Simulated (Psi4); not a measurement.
# GeNH5 (SMILES [NH2][GeH3]) at B2PLYP/aug-cc-pVDZ (density fitting for correlation)

What is the vertical singlet–triplet gap of GeNH5 at B2PLYP/aug-cc-pVDZ (density fitting for correlation)? 

Program for the calculation: Psi4 1.11.

1 further run of the same task is left out (set aside as unsound or not needed).

### Step 1. The structure to begin with

The species is GeNH5 (7 atoms), meant as a singlet with charge 0. As SMILES, `[NH2][GeH3]`. The coordinates come from a PBE0-D4/def2-TZVP relaxation.

Bond lengths: N1–Ge2 1.843 Å, N1–H3 1.011 Å, N1–H4 1.011 Å, Ge2–H5 1.536 Å, Ge2–H6 1.548 Å, Ge2–H7 1.536 Å. Angles: N1–Ge2–H5 106.8°, N1–Ge2–H6 114.5°, N1–Ge2–H7 106.9°, Ge2–N1–H3 113.7°, Ge2–N1–H4 113.6°, H5–Ge2–H6 108.8°, H5–Ge2–H7 111.1°, H6–Ge2–H7 108.7°, H3–N1–H4 108.0°.

### Step 2. The energy at B2PLYP/aug-cc-pVDZ (density fitting for correlation)

File geh5n.py:

```python
import psi4

psi4.set_memory(1600000000)
psi4.set_num_threads(1)
psi4.core.set_output_file('output.dat', False)

geom = psi4.geometry("""
N     -0.107500    -1.162200    -0.097000
Ge     0.157800     0.661500    -0.112100
H      0.362800    -1.634300     0.663400
H     -1.082500    -1.429000    -0.075400
H     -0.576500     1.207700    -1.345800
H     -0.365100     1.397200     1.145200
H      1.672400     0.891400    -0.224200
symmetry c1
""")

psi4.set_options({
    'basis': 'aug-cc-pVDZ',
    'reference': 'rks',
    'puream': True,
    'e_convergence': 1e-09,
    'd_convergence': 1e-08,
    'scf_type': 'pk',
    'dft_radial_points': 99,
    'dft_spherical_points': 590,
    'num_frozen_docc': 10,
})

energy_value = psi4.energy("b2plyp")
print(f'b2plyp energy: {energy_value:.10f} Eh')
```

Run with:

```sh
$ python geh5n.py
```

output.dat:

```text
=> Loading Basis Set <=

    Name: AUG-CC-PVDZ
    Role: ORBITAL
    Keyword: BASIS

         ---------------------------------------------------------
                                   SCF
                              RKS Reference
                        1 Threads,   1525 MiB Core
         ---------------------------------------------------------

  ==> Geometry <==

    Molecular point group: c1
    Full point group: C1

    Geometry (in Angstrom), charge = 0, multiplicity = 1:

       Center              X                  Y                   Z               Mass
    ------------   -----------------  -----------------  -----------------  -----------------
         N           -0.216904569727    -1.517833323712     0.004979784659    14.003074004430
         GE           0.048395430273     0.305866676288    -0.010120215341    73.921177761000
         H            0.253395430273    -1.989933323712     0.765379784659     1.007825032230
         H           -1.191904569727    -1.784633323712     0.026579784659     1.007825032230
         H           -0.685904569727     0.852066676288    -1.243820215341     1.007825032230
         H           -0.474504569727     1.041566676288     1.247179784659     1.007825032230
         H            1.562995430273     0.535766676288    -0.122220215341     1.007825032230

  Running in c1 symmetry.

  Rotational constants: A =      2.09954  B =      0.31722  C =      0.31059 [cm^-1]
  Rotational constants: A =  62942.71287  B =   9510.00460  C =   9311.23873 [MHz]
  Nuclear repulsion =  124.522805190793591

  Charge       = 0
  Multiplicity = 1
  Electrons    = 44
  Nalpha       = 22
  Nbeta        = 22

  ==> Algorithm <==

  SCF Algorithm Type is PK.
  DIIS enabled.
  MOM disabled.
  Fractional occupation disabled.
  Guess Type is SAD.
  Energy threshold   = 1.00e-09
  Density threshold  = 1.00e-08
  Integral threshold = 1.00e-12

  ==> Primary Basis <==

  Basis Set: AUG-CC-PVDZ
    Blend: AUG-CC-PVDZ
    Number of shells: 48
    Number of basis functions: 104
    Number of Cartesian functions: 109
    Spherical Harmonics?: true
    Max angular momentum: 2

  ==> DFT Potential <==

   => LibXC <=

    Version 7.1.2

   => Composite Functional: B2PLYP <=

    B2PLYP Double Hybrid Exchange-Correlation Functional

    Deriv               =              1
    GGA                 =           TRUE
    Meta                =          FALSE

    Exchange Hybrid     =           TRUE
    MP2 Hybrid          =           TRUE

   => Exchange Functionals <=

    0.4700     XC_GGA_X_B88

   => Exact (HF) Exchange <=

    0.5300               HF

   => Correlation Functionals <=

    0.7300     XC_GGA_C_LYP

   => MP2 Correlation <=

    0.2700       MP2

   => LibXC Density Thresholds  <==

    XC_GGA_C_LYP:  1.00E-14
    XC_GGA_X_B88:  1.00E-15

   => Molecular Quadrature <=

    Radial Scheme          =       TREUTLER
    Pruning Scheme         =           NONE
    Nuclear Scheme         =       TREUTLER

    Blocking Scheme        =         OCTREE
    BS radius alpha        =              1
    Pruning alpha          =              1
    Radial Points          =             99
    Spherical Points       =            590
    Total Points           =         393421
    Total Blocks           =           2828
    Max Points             =            256
    Max Functions          =            104
    Weights Tolerance      =       1.00E-15

  ==> Integral Setup <==

  Using in-core PK algorithm.
   Calculation information:
      Number of atoms:                   7
      Number of AO shells:              48
      Number of primitives:            153
      Number of atomic orbitals:       109
      Number of basis functions:       104

      Integral cutoff                 1.00e-12
      Number of threads:                 1

  Performing in-core PK
  Using 29817060 doubles for integral storage.
  We computed 692067 shell quartets total.
  Whereas there are 692076 unique shell quartets.

  ==> DiskJK: Disk-Based J/K Matrices <==

    J tasked:                  Yes
    K tasked:                  Yes
    wK tasked:                  No
    Memory [MiB]:              892
    Schwarz Cutoff:          1E-12

  Cached 20.0% of DFT collocation blocks in 0.227 [GiB].

  Minimum eigenvalue in the overlap matrix is 4.4422799463E-04.
  Reciprocal condition number of the overlap matrix is 4.7905348845E-05.
    Using symmetric orthogonalization.

  ==> Pre-Iterations <==

  SCF Guess: Superposition of Atomic Densities via on-the-fly atomic UHF (no occupation information).

   -------------------------
    Irrep   Nso     Nmo
   -------------------------
     A        104     104
   -------------------------
    Total     104     104
   -------------------------

  ==> Iterations <==

                        Total Energy        Delta E     RMS |[F,P]|

   @RKS iter SAD: -2130.20138638262279   -2.13020e+03   0.00000e+00
   @RKS iter   1: -2133.33816803327954   -3.13678e+00   1.27375e-02 DIIS/ADIIS
   @RKS iter   2: -2133.74752457773775   -4.09357e-01   1.00448e-02 DIIS/ADIIS
   @RKS iter   3: -2134.14420257912798   -3.96678e-01   1.60897e-03 DIIS/ADIIS
   @RKS iter   4: -2134.15417642773309   -9.97385e-03   6.79767e-04 DIIS/ADIIS
   @RKS iter   5: -2134.15641158813196   -2.23516e-03   3.98385e-05 DIIS
   @RKS iter   6: -2134.15642374289200   -1.21548e-05   8.22655e-06 DIIS
   @RKS iter   7: -2134.15642447852542   -7.35633e-07   1.63070e-06 DIIS
   @RKS iter   8: -2134.15642451738449   -3.88591e-08   2.21770e-07 DIIS
   @RKS iter   9: -2134.15642451826579   -8.81300e-10   3.40762e-08 DIIS
   @RKS iter  10: -2134.15642451828899   -2.31921e-11   8.72757e-09 DIIS
  Energy and wave function converged.

  ==> Post-Iterations <==

   Electrons on quadrature grid:
      Ntotal   =   44.0000004217 ; deviation = 4.217e-07

    Orbital Energies [Eh]
    ---------------------

    Doubly Occupied:

       1A   -401.504743     2A    -50.804114     3A    -45.145060
       4A    -45.145024     5A    -45.144863     6A    -14.832447
       7A     -6.641607     8A     -4.731326     9A     -4.730626
      10A     -4.730248    11A     -1.406207    12A     -1.404003
      13A     -1.403894    14A     -1.400845    15A     -1.400659
      16A     -0.960787    17A     -0.627917    18A     -0.549312
      19A     -0.445624    20A     -0.399870    21A     -0.392968
      22A     -0.318109

    Virtual:

      23A      0.006719    24A      0.020042    25A      0.033409
      26A      0.042585    27A      0.051459    28A      0.062117
      29A      0.066776    30A      0.067929    31A      0.110918
      32A      0.117916    33A      0.125388    34A      0.136776
      35A      0.153605    36A      0.165016    37A      0.171982
      38A      0.179938    39A      0.183206    40A      0.190873
      41A      0.238595    42A      0.241786    43A      0.259976
      44A      0.304800    45A      0.311542    46A      0.314534
      47A      0.354992    48A      0.372249    49A      0.377209
      50A      0.402041    51A      0.402704    52A      0.438475
      53A      0.462697    54A      0.465342    55A      0.476191
      56A      0.479756    57A      0.490115    58A      0.517605
      59A      0.520457    60A      0.568495    61A      0.569830
      62A      0.591761    63A      0.594080    64A      0.596128
      65A      0.652080    66A      0.679079    67A      0.710338
      68A      0.795826    69A      0.802932    70A      0.870700
      71A      0.876372    72A      0.892095    73A      0.946270
      74A      0.981696    75A      1.009827    76A      1.058890
      77A      1.152316    78A      1.162702    79A      1.236535
      80A      1.264453    81A      1.266304    82A      1.653855
      83A      1.699232    84A      1.720128    85A      1.787100
      86A      1.815161    87A      1.854362    88A      1.900046
      89A      1.927318    90A      1.936604    91A      1.965867
      92A      1.981012    93A      2.050121    94A      2.106833
      95A      2.178223    96A      2.193511    97A      2.231618
      98A      2.258491    99A      2.323148   100A      2.568881
     101A      2.578744   102A      2.696519   103A      3.085744
     104A      3.341274

    Final Occupation by Irrep:
              A
    DOCC [    22 ]
    NA   [    22 ]
    NB   [    22 ]

  @RKS Final Energy: -2134.15642451828899

   => Energetics <=

    Nuclear Repulsion Energy =            124.5228051907935907
    One-Electron Energy =               -3219.6018248041204970
    Two-Electron Energy =                1002.7088939279020678
    DFT Exchange-Correlation Energy =     -41.7862988328638991
    Empirical Dispersion Energy =           0.0000000000000000
    VV10 Nonlocal Energy =                  0.0000000000000000
    Total Energy =                      -2134.1564245182889863

Computation Completed

Properties will be evaluated at   0.000000,   0.000000,   0.000000 [a0]

Properties computed using the SCF density matrix

 Multipole Moments:

 ------------------------------------------------------------------------------------
     Multipole            Electronic (a.u.)      Nuclear  (a.u.)        Total (a.u.)
 ------------------------------------------------------------------------------------

 L = 1.  Multiply by 2.5417464519 to convert [e a0] to [Debye]
 Dipole X            :          0.7525493           -0.9554475           -0.2028982
 Dipole Y            :          4.0856552           -4.1238855           -0.0382304
 Dipole Z            :         -0.3394031            0.7258637            0.3864606
 Magnitude           :                                                    0.4381564

 ------------------------------------------------------------------------------------

	total time  =         21 seconds =       0.35 minutes

   => Loading Basis Set <=

    Name: (AUG-CC-PVDZ AUX)
    Role: RIFIT
    Keyword: DF_BASIS_MP2

	 --------------------------------------------------------
	                          DF-MP2
	      2nd-Order Density-Fitted Moller-Plesset Theory
	              RMP2 Wavefunction,   1 Threads

	 --------------------------------------------------------

   => Auxiliary Basis Set <=

  Basis Set: (AUG-CC-PVDZ AUX)
    Blend: AUG-CC-PVDZ-RI
    Number of shells: 101
    Number of basis functions: 317
    Number of Cartesian functions: 376
    Spherical Harmonics?: true
    Max angular momentum: 4

	 --------------------------------------------------------
	                 NBF =   104, NAUX =   317
	 --------------------------------------------------------
	   CLASS    FOCC     OCC    AOCC    AVIR     VIR    FVIR
	   PAIRS      10      22      12      82      82       0
	 --------------------------------------------------------

	-----------------------------------------------------------
	 ==================> DF-MP2 Energies <====================
	-----------------------------------------------------------
	 Reference Energy          =   -2134.1564245182889863 [Eh]
	 Singles Energy            =      -0.0000000000000000 [Eh]
	 Same-Spin Energy          =      -0.0914237435776220 [Eh]
	 Opposite-Spin Energy      =      -0.3080361860953564 [Eh]
	 Correlation Energy        =      -0.3994599296729784 [Eh]
	 Total Energy              =   -2134.5558844479619438 [Eh]
	-----------------------------------------------------------
	 ================> DF-SCS-MP2 Energies <==================
	-----------------------------------------------------------
	 SCS Same-Spin Scale       =       0.3333333333333333 [-]
	 SCS Opposite-Spin Scale   =       1.2000000000000000 [-]
	 SCS Same-Spin Energy      =      -0.0304745811925407 [Eh]
	 SCS Opposite-Spin Energy  =      -0.3696434233144277 [Eh]
	 SCS Correlation Energy    =      -0.4001180045069684 [Eh]
	 SCS Total Energy          =   -2134.5565425227960077 [Eh]
	-----------------------------------------------------------

    B2PLYP Energy Summary
    ---------------------
    DFT Reference Energy                  = -2134.1564245182889863
    Scaled MP2 Correlation                =    -0.1078541810117042
    @Final double-hybrid DFT total energy = -2134.2642786993005757

	total time  =          0 seconds =       0.00 minutes
```

The script printed:

```text
b2plyp energy: -2134.2642786993 Eh
```

It took 23 s on 1 thread of Intel Xeon 6975P-C (Granite Rapids), shared host; peak memory 0.88 GiB.

[end of part 1 of 2]
